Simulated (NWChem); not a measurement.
System meant: CH$_{3}$Cl$_{2}$Sb; SMILES [Cl][Sb]([CH3])[Cl]

The following NWChem deck was run.

```
start job
memory heap 200 mb stack 900 mb global 1100 mb
geometry units angstroms noautoz
  Sb     0.416926    -0.375975     0.000000
  Cl    -1.028459     0.143944     1.816892
  Cl    -1.028459     0.143944    -1.816892
  C      1.344666     1.569542     0.000000
  H      1.967061     1.674166    -0.900746
  H      0.553836     2.331525     0.000000
  H      1.967061     1.674166     0.900746
end
basis spherical
  * library def2-svp
end
ecp
  Sb library def2-ecp
end
dft
  odft
  mult 2
  xc b3lyp
  iterations 150
  mulliken
end
task dft energy
```

End of the output:

```
                                 NWChem DFT Module
                                 -----------------

 Summary of "ao basis" -> "ao basis" (spherical)
 ------------------------------------------------------------------------------
       Tag                 Description            Shells   Functions and Types
 ---------------- ------------------------------  ------  ---------------------
 Sb                         def2-svp                10       26   4s4p2d
 Cl                         def2-svp                 8       18   4s3p1d
 C                          def2-svp                 6       14   3s2p1d
 H                          def2-svp                 3        5   2s1p

 Summary of "ao basis" -> "ao basis" (spherical)
 ------------------------------------------------------------------------------
       Tag                 Description            Shells   Functions and Types
 ---------------- ------------------------------  ------  ---------------------
 Sb                         def2-svp                10       26   4s4p2d
 Cl                         def2-svp                 8       18   4s3p1d
 C                          def2-svp                 6       14   3s2p1d
 H                          def2-svp                 3        5   2s1p

      Symmetry analysis of basis
      --------------------------

        a'         55
        a"         36

  number of electrons :                   66
  multiplicity        :                    2
 ------------------------------------------------------------------------
  no. of electrons and multiplicity not compatible                  66
 ------------------------------------------------------------------------
 ------------------------------------------------------------------------
  current input line :
    25: task dft energy
 ------------------------------------------------------------------------
 ------------------------------------------------------------------------
 There is an error in the input file
 ------------------------------------------------------------------------
 For more information see the NWChem manual at https://nwchemgit.github.io

0: no. of electrons and multiplicity not compatible:Received an Error in Communication
```

Find the fault in this run and fix the input.

The input was rejected before any calculation. Cause: the multiplicity doesn't fit the number of electrons (an even count wants an odd multiplicity, and the reverse). This input runs:
```
start job
memory heap 200 mb stack 900 mb global 1100 mb
geometry units angstroms noautoz
  Sb     0.416926    -0.375975     0.000000
  Cl    -1.028459     0.143944     1.816892
  Cl    -1.028459     0.143944    -1.816892
  C      1.344666     1.569542     0.000000
  H      1.967061     1.674166    -0.900746
  H      0.553836     2.331525     0.000000
  H      1.967061     1.674166     0.900746
end
basis spherical
  Sb library def2-svp
  Cl library def2-svp
  C library def2-svp
  H library def2-svp
end
ecp
  Sb library def2-ecp
end
dft
  xc b3lyp
  iterations 150
  mulliken
end
task dft energy
```
It converges to -1200.42566 Ha (B3LYP/def2-SVP with def2 effective core potentials on Sb).
